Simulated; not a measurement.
# Si2Ge: a closer look at a trial structure, part 2 of 3

Aim: for this structure of Si2Ge, see whether it has a gap, which orbitals make up the states near it and how charge is shared, tighten the relaxation, test it by its phonons and get its elastic tensor.

DFT PBE, scalar-relativistic, plane waves, PAW. Earlier steps stand in the parts before.

**3. Tight relaxation for the response runs, on the response runs' mesh and smearing**

File input.yaml:

```yaml
crystal:
  lattice:
    - [3.9300151171, 0.0, 0.0]
    - [-1.9650075586, 3.4034929287, 0.0]
    - [0.0, 0.0, 9.6184463289]
  atoms:
    - { symbol: Si, position: [0.3333333333, 0.6666666667, 0.539850017] }
    - { symbol: Si, position: [0.6666666667, 0.3333333333, 0.2141958409] }
    - { symbol: Si, position: [0.3333333333, 0.6666666667, 0.7858041591] }
    - { symbol: Si, position: [0.6666666667, 0.3333333333, 0.460149983] }
    - { symbol: Ge, position: [0.0, 0.0, 0.8707140617] }
    - { symbol: Ge, position: [0.0, 0.0, 0.1292859383] }
basis:
  ecutwfc: 420
kpoints:
  mp_grid: { grid: [12, 12, 4] }
hamiltonian:
  xc: pbe
scf:
  occupations: { method: fixed }
output:
  forces: true
  stress: true
  eigenvalues: true
relax:
  adjacent_minimum: "off"
  f_tol: 0.001
  max_steps: 60
  cell: { stress_tol: 0.01 }
```

Started as:

```sh
dft run input.yaml --threads 1 --pin off --max-ram 2560MiB --backend cpu --events-out ev --progress --plain --runs-dir out
```

The log of the run:

```text
Warning: RAYON_NUM_THREADS=1 ignored (pool sized by the plan → 1); use --threads N
Engine: dft, aarch64-unknown-linux-gnu
Pseudopotentials: kind: paw
Pseudopotential: Si, paw, valence charge 4, recommended cutoff 420 eV (normal), Si.paw
Pseudopotential: Ge, paw, valence charge 14, recommended cutoff 420 eV (normal), Ge.paw
Functional definition: PBE
  parameter kappa = 0.804
  parameter beta = 0.06672455060314922
  exchange = pbe_x(kappa = kappa, mu = beta*pi^2/3)
  correlation = pbe_c(beta = beta)
Crystal: 6 atoms, lattice volume = 128.654 Å³
Basis set: ecut = 420 eV, 2553 PW (Γ), exchange–correlation on 54×54×144 points (8 copies of the dense FFT grid, shifted against one another)
Bands: 28, of which v1, the nominal top of the filled ones, is band 22 counted from 1 (21 counted from 0)
Symmetry: 12 space group operations
Space group: P-3m1 (ITA 164), of the structure as read, at distance tolerance 5.0e-5 Å
k-points: 69 of 576
Non-local potential: Si, projectors of the file, l = 0: 2, l = 1: 2, l = 2: 2
Non-local potential: Ge, projectors of the file, l = 0: 2, l = 1: 2, l = 2: 3, l = 3: 1
PAW form: soft (Blöchl's): semilocal exchange-correlation on the pseudo side does not see the compensation charge
PAW one-centre angular grid: Si, 110 points (default); XC on 64 Gauss nodes
PAW one-centre angular grid: Ge, 590 points (default); XC on 64 Gauss nodes
Initial density: superposition of atomic densities (neutral atoms: chi_scale 0, normalization atom), corrected by the library's trained network
Initial wavefunctions: pseudopotential atomic-orbital guess
Functional: x = pbe(κ = 0.804, μ = 0.2195149727645171), c = pbe(β = 0.06672455060314922)
SCF iter   1: F=—  HF=-11133.114253 eV  |F-HF|=—  |Δ(HF+E_count)|=         —  Δρ=1.39e-3  dr2=3.25e-3  ethr=1.77e-3  ⟨swp⟩=4.6  Hψ=7614  notcnv=0  defer=251
preconditioner: auto → Resta (q_TF=auto, 2.282 Å⁻¹)  ε∞=5.1  [insulator: Δε(μ)=0.594 eV  Ē_g=7.919 eV  n_scr=36 (ndim 8)  ℏωp=16.0 eV  f_vac=0.000  ε∞_Penn≈5.1]
SCF iter   2: F=—  HF=-11133.113405 eV  |F-HF|=—  |Δ(HF+E_count)|=   8.47e-4  Δρ=8.71e-4  dr2=1.04e-3  ethr=7.40e-6  ⟨swp⟩=2.0  Hψ=4146  notcnv=0  defer=273
SCF iter   3: F=—  HF=-11133.113511 eV  |F-HF|=—  |Δ(HF+E_count)|=   1.06e-4  Δρ=3.60e-4  dr2=1.80e-4  ethr=2.36e-6  ⟨swp⟩=2.0  Hψ=3481  notcnv=0  defer=273
SCF iter   4: F=—  HF=-11133.113402 eV  |F-HF|=—  |Δ(HF+E_count)|=   1.09e-4  Δρ=1.38e-4  dr2=3.93e-5  ethr=4.08e-7  ⟨swp⟩=2.1  Hψ=2613  notcnv=0  defer=200
SCF iter   5: F=—  HF=-11133.113368 eV  |F-HF|=—  |Δ(HF+E_count)|=   3.33e-5  Δρ=3.97e-5  dr2=2.51e-6  ethr=8.92e-8  ⟨swp⟩=2.0  Hψ=3341  notcnv=0  defer=142
SCF iter   6: F=—  HF=-11133.113370 eV  |F-HF|=—  |Δ(HF+E_count)|=   1.58e-6  Δρ=1.04e-5  dr2=2.37e-7  ethr=5.72e-9  ⟨swp⟩=2.0  Hψ=3339  notcnv=0  defer=143
SCF iter   7: F=-11133.113370 eV  HF=-11133.113370 eV  |F-HF|=6.56e-9  |Δ(HF+E_count)|=   3.56e-7  Δρ=1.88e-6  dr2=3.52e-9  ethr=2.27e-10  ⟨swp⟩=10.9  Hψ=10180  notcnv=0
SCF 1 converged in 7 iterations: F = -11133.113370 eV  dr2 = 3.52e-9
relax step   1: F+E_penalty+E_count = -11133.11337027 eV  Δ(F+E_penalty+E_count) = +0.000e0 eV  max|allowed force component| = 4.325e-3 eV/Å  Δτ_max = 0.0000 Å  P = +0.003 GPa  Ω = 128.654 Å³  (7 SCF iters, dr2 threshold 1.00e-7 eV, accepted)
Crystal: 6 atoms, lattice volume = 128.658 Å³
Initial density: handed on by an earlier stage of this run
Initial wavefunctions: those handed on with the density
iter 1 solved again at ethr=3.09e-10 eV; its pass at ethr=3.10e-3 eV (dr2=1.36e-7 eV) is discarded
SCF iter   1: F=—  HF=-11133.113411 eV  |F-HF|=—  |Δ(HF+E_count)|=         —  Δρ=9.17e-6  dr2=1.62e-7  ethr=3.09e-10  ⟨swp⟩=2.0  Hψ=8142  notcnv=0
preconditioner: auto → Resta (q_TF=auto, 2.282 Å⁻¹)  ε∞=5.1  [insulator: Δε(μ)=0.604 eV  Ē_g=7.919 eV  n_scr=36 (ndim 8)  ℏωp=16.0 eV  f_vac=0.000  ε∞_Penn≈5.1]
SCF iter   2: F=—  HF=-11133.113371 eV  |F-HF|=—  |Δ(HF+E_count)|=   4.00e-5  Δρ=4.85e-6  dr2=2.61e-8  ethr=3.09e-10  ⟨swp⟩=2.0  Hψ=2640  notcnv=0
SCF iter   3: F=—  HF=-11133.113371 eV  |F-HF|=—  |Δ(HF+E_count)|=   1.30e-9  Δρ=1.29e-6  dr2=2.14e-9  ethr=5.93e-11  ⟨swp⟩=2.0  Hψ=2341  notcnv=0
SCF iter   4: F=-11133.113371 eV  HF=-11133.113371 eV  |F-HF|=1.42e-10  |Δ(HF+E_count)|=   1.35e-9  Δρ=2.67e-7  dr2=1.42e-10  ethr=2.66e-12  ⟨swp⟩=6.1  Hψ=8418  notcnv=0
SCF 2 converged in 4 iterations: F = -11133.113371 eV  dr2 = 1.42e-10
relax step   2: F+E_penalty+E_count = -11133.11337138 eV  Δ(F+E_penalty+E_count) = -1.112e-6 eV  max|allowed force component| = 1.006e-3 eV/Å  Δτ_max = 0.0001 Å  P = +0.001 GPa  Ω = 128.658 Å³  energy of the carried Pulay correction = -5.645e-7 eV  (4 SCF iters, dr2 threshold 1.17e-9 eV, accepted)
Crystal: 6 atoms, lattice volume = 128.659 Å³
iter 1 solved again at ethr=1.07e-10 eV; its pass at ethr=3.10e-3 eV (dr2=4.70e-8 eV) is discarded
SCF iter   1: F=—  HF=-11133.113411 eV  |F-HF|=—  |Δ(HF+E_count)|=         —  Δρ=6.02e-6  dr2=7.58e-8  ethr=1.07e-10  ⟨swp⟩=2.2  Hψ=8155  notcnv=0
SCF iter   2: F=—  HF=-11133.113371 eV  |F-HF|=—  |Δ(HF+E_count)|=   4.00e-5  Δρ=2.97e-6  dr2=1.41e-8  ethr=1.07e-10  ⟨swp⟩=2.0  Hψ=2650  notcnv=0
SCF iter   3: F=—  HF=-11133.113371 eV  |F-HF|=—  |Δ(HF+E_count)|=   4.51e-9  Δρ=6.72e-7  dr2=7.63e-10  ethr=3.21e-11  ⟨swp⟩=2.0  Hψ=2570  notcnv=0
SCF iter   4: F=-11133.113371 eV  HF=-11133.113371 eV  |F-HF|=3.64e-12  |Δ(HF+E_count)|=  1.53e-10  Δρ=1.75e-7  dr2=3.43e-11  ethr=1.00e-12  ⟨swp⟩=5.0  Hψ=10011  notcnv=0
SCF 3 converged in 4 iterations: F = -11133.113371 eV  dr2 = 3.43e-11
relax step   3: F+E_penalty+E_count = -11133.11337137 eV  Δ(F+E_penalty+E_count) = +1.183e-8 eV  max|allowed force component| = 1.132e-4 eV/Å  Δτ_max = 0.0000 Å  P = -0.000 GPa  Ω = 128.659 Å³  energy of the carried Pulay correction = -7.324e-7 eV  (4 SCF iters, dr2 threshold 6.32e-11 eV, accepted)
Initial wavefunctions: pseudopotential atomic-orbital guess (no wavefunctions were taken with the density)
iter 1 solved again at ethr=2.20e-7 eV; its pass at ethr=3.10e-3 eV (dr2=9.69e-5 eV) is discarded
SCF iter   1: F=—  HF=-11133.113412 eV  |F-HF|=—  |Δ(HF+E_count)|=         —  Δρ=1.96e-6  dr2=3.21e-9  ethr=2.20e-7  ⟨swp⟩=3.0  Hψ=11999  notcnv=0  defer=273
eigensolver tolerance schedule: the retry pair's looser diagonalisation over-reported the residual by 30142.19 of it (diagonalisation noise at an unbounded share of the residual, at the tolerance the schedule requests for it); recorded, not acted on — ethr = c·dr2/N_el stays at c = 1.0e-1
preconditioner: auto → Resta (q_TF=auto, 2.282 Å⁻¹)  ε∞=5.1  [insulator: Δε(μ)=0.604 eV  Ē_g=7.921 eV  n_scr=36 (ndim 8)  ℏωp=16.0 eV  f_vac=0.000  ε∞_Penn≈5.1]
SCF iter   2: F=—  HF=-11133.113373 eV  |F-HF|=—  |Δ(HF+E_count)|=   3.93e-5  Δρ=1.13e-6  dr2=1.16e-9  ethr=7.30e-12  ⟨swp⟩=3.1  Hψ=4870  notcnv=0  defer=240
SCF iter   3: F=—  HF=-11133.113373 eV  |F-HF|=—  |Δ(HF+E_count)|=  7.40e-10  Δρ=6.36e-7  dr2=4.13e-10  ethr=2.65e-12  ⟨swp⟩=2.0  Hψ=2512  notcnv=0  defer=240
SCF iter   4: F=—  HF=-11133.113373 eV  |F-HF|=—  |Δ(HF+E_count)|=  1.20e-10  Δρ=4.05e-7  dr2=1.50e-10  ethr=1.00e-12  ⟨swp⟩=2.0  Hψ=2471  notcnv=0  defer=240
SCF iter   5: F=—  HF=-11133.113373 eV  |F-HF|=—  |Δ(HF+E_count)|=  1.64e-11  Δρ=1.47e-7  dr2=1.58e-11  ethr=1.00e-12  ⟨swp⟩=2.0  Hψ=3336  notcnv=0  defer=240
SCF iter   6: F=-11133.113373 eV  HF=-11133.113373 eV  |F-HF|=0.00e0  |Δ(HF+E_count)|=  5.46e-12  Δρ=1.98e-8  dr2=3.41e-13  ethr=1.00e-12  ⟨swp⟩=10.9  Hψ=11877  notcnv=0
SCF 4 converged in 6 iterations: F = -11133.113373 eV  dr2 = 3.41e-13
relax step   4: F+E_penalty+E_count = -11133.11337252 eV  Δ(F+E_penalty+E_count) = -1.153e-6 eV  max|allowed force component| = 1.136e-4 eV/Å  Δτ_max = 0.0000 Å  P = -0.000 GPa  Ω = 128.659 Å³  stress off target by 1.20e-3 GPa  SCF on the basis re-selected at this cell (its energy is not comparable with the rows above)  (6 SCF iters)
basis re-selected at this cell: Δ(F+E_penalty+E_count) = -1.153e-6 eV, ΔP = +0.000 GPa vs the last step (what re-selecting the basis moved, of the pressure what is left beyond the Pulay correction that the steps carried, after the strain that the cell walked since its last selection, with what the two solves' SCF thresholds leave and, on support functions, any second-order correction that the steps lacked; it is no measure of the basis error at this ecutwfc). This SCF's stress stands 1.20e-3 GPa from its target on what of the cell is left free (relax.cell.stress_tol is 1.00e-2 GPa) and its largest allowed force component is 1.14e-4 eV/Å (relax.f_tol is 1.00e-3 eV/Å): within both
SCF converged after 6 iterations
Free energy (F): -11133.113373 eV
Harris-Foulkes:  -11133.113373 eV  (|F-HF|=0.00e0)
Internal energy: -11133.113373 eV  (E = F + TS)
E sigma→0 (E₀):  -11133.113373 eV
Fermi energy:    6.797933 eV
--- Per-component energies (eV) ---
  E_band       = -311.067243
  E_kinetic    = 382.099856
  E_local      = -6463.468468  (includes V_loc(G=0)·N_el)
  E_nonlocal   = 940.924411
  E_hartree    = 2890.680108
  E_xc         = -370.902352
  E_vxc        = -314.922483  (∫ρ·V_xc dr)
  E_paw        = -6091.374474  (= ΣΔE_a)
  E_vpaw       = -637.061349  (= ΣTr[D̂ρ^β])
  E_aug_tail   = 0.000572  (compensation charges beyond the density's cutoff)
  E_ewald      = -2421.073026
  E_smearing   = -0.000000  (= −TS)
  E_closure    = -0.000000  (closes the sum)
  Σ components = -11133.113373   (vs F -11133.113373, Δ=0.00e0)
--- Forces (eV/Å), atoms counted from 1 ---
  atom   1  Si    -0.00000000     0.00000000    -0.00009524
  atom   2  Si    -0.00000000     0.00000000    -0.00004790
  atom   3  Si     0.00000000    -0.00000000     0.00004790
  atom   4  Si     0.00000000    -0.00000000     0.00009524
  atom   5  Ge    -0.00000000     0.00000000    -0.00011365
  atom   6  Ge     0.00000000    -0.00000000     0.00011365
  max |Σ_I F_I| component: 2.78e-17 eV/Å
--- Stress (GPa, compression-positive) ---
        0.000498       0.000000       0.000000
        0.000000       0.000498       0.000000
       -0.000000       0.000000      -0.001200
  P = ⅓ Tr σ = -0.0001 GPa (-0.001 kbar)
--- Band table (eV; the first three rows and the last of 69) ---
  k-point 0: bands = ["-17.5863", "-17.5053", "-17.5053", "-17.4710", "-17.4710", "-17.4560", "-17.4560", "-17.4222", "-17.4222", "-17.3831", "-5.3082", "-4.0742", "-3.8726", "1.1557", "1.4339", "5.5790", "5.5790", "5.8595", "5.8595", "6.7436", "6.7979", "6.7979", "7.9397", "8.0482", "8.7036", "9.2604", "9.2604", "9.3235"]
  k-point 1: bands = ["-17.5863", "-17.5053", "-17.5053", "-17.4710", "-17.4710", "-17.4560", "-17.4560", "-17.4222", "-17.4222", "-17.3831", "-5.2280", "-4.5167", "-3.3952", "0.2124", "2.6632", "5.5169", "5.5169", "5.7759", "6.0128", "6.0128", "6.6532", "6.6532", "7.8059", "8.2800", "8.8879", "9.4522", "9.4522", "9.9275"]
  k-point 2: bands = ["-17.5863", "-17.5053", "-17.5053", "-17.4710", "-17.4710", "-17.4560", "-17.4560", "-17.4222", "-17.4222", "-17.3831", "-5.0681", "-4.8320", "-3.1027", "-0.2503", "3.9700", "4.4395", "5.4767", "5.4767", "6.2450", "6.2450", "6.4123", "6.4123", "7.7508", "8.5855", "8.6368", "9.7108", "9.7108", "10.1468"]
  k-point 68: bands = ["-17.5812", "-17.5083", "-17.5083", "-17.4675", "-17.4675", "-17.4518", "-17.4518", "-17.4237", "-17.4237", "-17.3761", "-2.6204", "-1.9698", "-1.9698", "-0.8873", "-0.0556", "-0.0556", "2.6860", "2.8877", "2.8877", "4.0190", "4.0190", "4.1359", "9.7764", "10.0517", "10.0517", "10.1093", "10.5619", "10.5619"]
--- Relaxed structure (3 steps of the walk, 3 accepted, 1 SCFs on fresh bases) ---
  F+E_penalty+E_count = -11133.11337252 eV   max|allowed force component| = 1.136e-4 eV/Å   (the final SCF, on the basis selected at the relaxed cell)
  cell:  # Å, volume = 128.6594 Å³
    - [3.9299380499495795, 2.886692353370308e-11, -8.670268385300023e-21]
    - [-1.9649690249997893, 3.4034261865409805, 4.335134192599905e-21]
    - [-2.121989576017417e-20, -2.9160104416591144e-31, 9.619208341077506]
  atoms:
    - { symbol: Si, position: [0.33333333333333326, 0.6666666666666666, 0.5398379557879559] }
    - { symbol: Si, position: [0.6666666666666665, 0.33333333333333326, 0.21418044924416726] }
    - { symbol: Si, position: [0.33333333333333326, 0.6666666666666666, 0.7858195507558324] }
    - { symbol: Si, position: [0.6666666666666665, 0.33333333333333326, 0.4601620442120438] }
    - { symbol: Ge, position: [9.302276531219759e-23, -2.7758211745878795e-33, 0.8707130346547799] }
    - { symbol: Ge, position: [-9.302276531223634e-23, 2.612348009409757e-33, 0.12928696534521988] }
```

It took 58 s on 1 thread of Arm Neoverse V2, shared host; peak memory 0.49 GiB.

Relaxation path:

```
step  energy from step 1 (eV/cell)  largest force component (eV/Å)  pressure (GPa)  volume (Å³)
   1                        0.0000                          0.0043            0.00       128.65
   2                        0.0000                          0.0010            0.00       128.66
   3                        0.0000                          0.0001            0.00       128.66
   4                        0.0000                          0.0001            0.00       128.66
```

Step 1 is the start. Step 4 repeats the geometry before it on a plane-wave basis chosen anew for that cell, so its energy need not be comparable with the rows above.

|  | before | after | change |
| --- | --- | --- | --- |
| a (Å) | 3.930 | 3.930 | 0.0 % |
| b (Å) | 3.930 | 3.930 | 0.0 % |
| c (Å) | 9.618 | 9.619 | 0.0 % |
| volume (Å³/atom) | 21.44 | 21.44 | 0.0 % |
| shortest distance (Å) | 2.366 | 2.366 | 0.0 % |
| space group (0.01 Å) | P-3m1 | P-3m1 | same |

Forces and stress were held to the start's 12 operations: a distortion of lower symmetry was not tested.

**4. Force constants and dispersion**

File input.yaml:

```yaml
crystal:
  lattice:
    - [3.9299380499, 0.0, 0.0]
    - [-1.964969025, 3.4034261865, 0.0]
    - [0.0, 0.0, 9.6192083411]
  atoms:
    - { symbol: Si, position: [0.3333333333, 0.6666666667, 0.5398379558] }
    - { symbol: Si, position: [0.6666666667, 0.3333333333, 0.2141804492] }
    - { symbol: Si, position: [0.3333333333, 0.6666666667, 0.7858195508] }
    - { symbol: Si, position: [0.6666666667, 0.3333333333, 0.4601620442] }
    - { symbol: Ge, position: [0.0, 0.0, 0.8707130347] }
    - { symbol: Ge, position: [0.0, 0.0, 0.1292869653] }
basis:
  ecutwfc: 420
kpoints:
  mp_grid: { grid: [12, 12, 4] }
hamiltonian:
  xc: pbe
scf:
  occupations: { method: fixed }
output:
  eigenvalues: true
phonons:
  method: dfpt
  dielectric: true
  rigid_motions: translations
  eigenvectors: true
  qmesh: [2, 2, 1]
  temperatures: { t_max: 1000, t_step: 100 }
  qpath:
    path:
      - [[0.0, 0.0, 0.0], [0.5, 0.0, 0.0], [0.33333333, 0.33333333, 0.0], [0.0, 0.0, 0.0], [0.0, 0.0, 0.5], [0.5, 0.0, 0.5], [0.33333333, 0.33333333, 0.5], [0.0, 0.0, 0.5]]
      - [[0.5, 0.0, 0.5], [0.5, 0.0, 0.0]]
      - [[0.33333333, 0.33333333, 0.5], [0.33333333, 0.33333333, 0.0]]
    npoints: 8
```

Started as:

```sh
dft run input.yaml --threads 1 --pin off --max-ram 2560MiB --backend cpu --events-out ev --progress --plain --runs-dir out
```

The log of the run:

```text
Warning: phonons: the dynamical matrix that this run interpolates holds no multipole term above the dipole-dipole one, and a site of this crystal is no centre of inversion, so its interpolated transverse optical and acoustic branches and sound speeds can stay off near Gamma, and the density of states and the thermodynamics with them. What a run solves at a wave vector of phonons.qpoints, Gamma apart, where the deck admits one, is free of this, and under fd what a larger phonons.supercell samples
Warning: RAYON_NUM_THREADS=1 ignored (pool sized by the plan → 1); use --threads N
[... 9 set-up lines as earlier in the session ...]
Crystal: 6 atoms, lattice volume = 128.659 Å³
Basis set: ecut = 420 eV, 2553 PW (Γ), exchange–correlation on 54×54×144 points (8 copies of the dense FFT grid, shifted against one another)
Bands: 28, of which v1, the nominal top of the filled ones, is band 22 counted from 1 (21 counted from 0)
[... 1 set-up line as earlier in the session ...]
k-points: 164 of 576 (irreducible under 2 space group operations, time reversal used)
[... 8 set-up lines as earlier in the session ...]
SCF iter   1: F=—  HF=-11133.114231 eV  |F-HF|=—  |Δ(HF+E_count)|=         —  Δρ=1.39e-3  dr2=3.26e-3  ethr=1.77e-3  ⟨swp⟩=4.7  Hψ=18103  notcnv=0  defer=605
preconditioner: auto → Resta (q_TF=auto, 2.282 Å⁻¹)  ε∞=5.1  [insulator: Δε(μ)=0.595 eV  Ē_g=7.918 eV  n_scr=36 (ndim 8)  ℏωp=16.0 eV  f_vac=0.000  ε∞_Penn≈5.1]
SCF iter   2: F=—  HF=-11133.113371 eV  |F-HF|=—  |Δ(HF+E_count)|=   8.59e-4  Δρ=8.75e-4  dr2=1.05e-3  ethr=7.40e-6  ⟨swp⟩=2.0  Hψ=9851  notcnv=0  defer=653
SCF iter   3: F=—  HF=-11133.113466 eV  |F-HF|=—  |Δ(HF+E_count)|=   9.47e-5  Δρ=3.59e-4  dr2=1.81e-4  ethr=2.38e-6  ⟨swp⟩=2.0  Hψ=8269  notcnv=0  defer=653
SCF iter   4: F=—  HF=-11133.113362 eV  |F-HF|=—  |Δ(HF+E_count)|=   1.04e-4  Δρ=1.39e-4  dr2=4.00e-5  ethr=4.11e-7  ⟨swp⟩=2.0  Hψ=6035  notcnv=0  defer=484
SCF iter   5: F=—  HF=-11133.113371 eV  |F-HF|=—  |Δ(HF+E_count)|=   9.29e-6  Δρ=3.98e-5  dr2=2.49e-6  ethr=9.09e-8  ⟨swp⟩=2.0  Hψ=7937  notcnv=0  defer=336
SCF iter   6: F=—  HF=-11133.113372 eV  |F-HF|=—  |Δ(HF+E_count)|=   1.08e-6  Δρ=1.02e-5  dr2=2.32e-7  ethr=5.66e-9  ⟨swp⟩=2.0  Hψ=7939  notcnv=0  defer=287
SCF iter   7: F=—  HF=-11133.113373 eV  |F-HF|=—  |Δ(HF+E_count)|=   3.49e-7  Δρ=1.88e-6  dr2=3.45e-9  ethr=5.28e-10  ⟨swp⟩=2.0  Hψ=6297  notcnv=0  defer=288
SCF iter   8: F=—  HF=-11133.113373 eV  |F-HF|=—  |Δ(HF+E_count)|=   8.29e-9  Δρ=6.53e-7  dr2=3.87e-10  ethr=7.84e-12  ⟨swp⟩=2.0  Hψ=6297  notcnv=0  defer=288
SCF iter   9: F=-11133.113373 eV  HF=-11133.113373 eV  |F-HF|=1.09e-11  |Δ(HF+E_count)|=  6.55e-11  Δρ=7.92e-8  dr2=7.59e-12  ethr=1.00e-12  ⟨swp⟩=12.9  Hψ=30631  notcnv=0
SCF 1 converged in 9 iterations: F = -11133.113373 eV  dr2 = 7.59e-12
NSCF: frozen V_eff on 7 k-points
DFPT response loops at Γ: preconditioner auto → Resta (q_TF=auto, 2.282 Å⁻¹)  ε∞=10.0 (no band partly filled); β = 1.00, the filter's whole step (`scf.mixing.beta` (0.50) is not read by the response loops at its default; to damp them type it under 1.00, their step now; it binds the ground state too); Broyden in place of MSR1
the run's response loops start from zero, take more passes and end by a threshold: the memory limit or budget leaves too little room for the subspace of the ground state's own states beside the solves, or none could be made (phonons.method)
WARN: field response: the 12×12×4 k-mesh looks too coarse for the field response at k = (0.0000, 0.0000, 0.0000), direct gap 1.142 eV: take ε∞, Z* and everything formed from them as unconverged in the mesh. The response there varies over an interband length of 3.92 Å as this mesh's differences read it, which a coarse mesh reads short; the mesh's real-space period, 38.5 Å, is under 14 times that, 54.8 Å: for the points inside a basis there was no room: the run's memory limit does not hold the making of the basis; else type a denser kpoints.mp_grid, and compare
NSCF: frozen V_eff on 69 k-points
NSCF: frozen V_eff on 328 k-points
DFPT response loops at q = (0, -0.5, 0) (fractional): mixed as the last ones told, above
```

Wall time 28 min (1 thread of Arm Neoverse V2, shared host).

It was stopped at the time limit.

(Continued in part 3 of 3.)
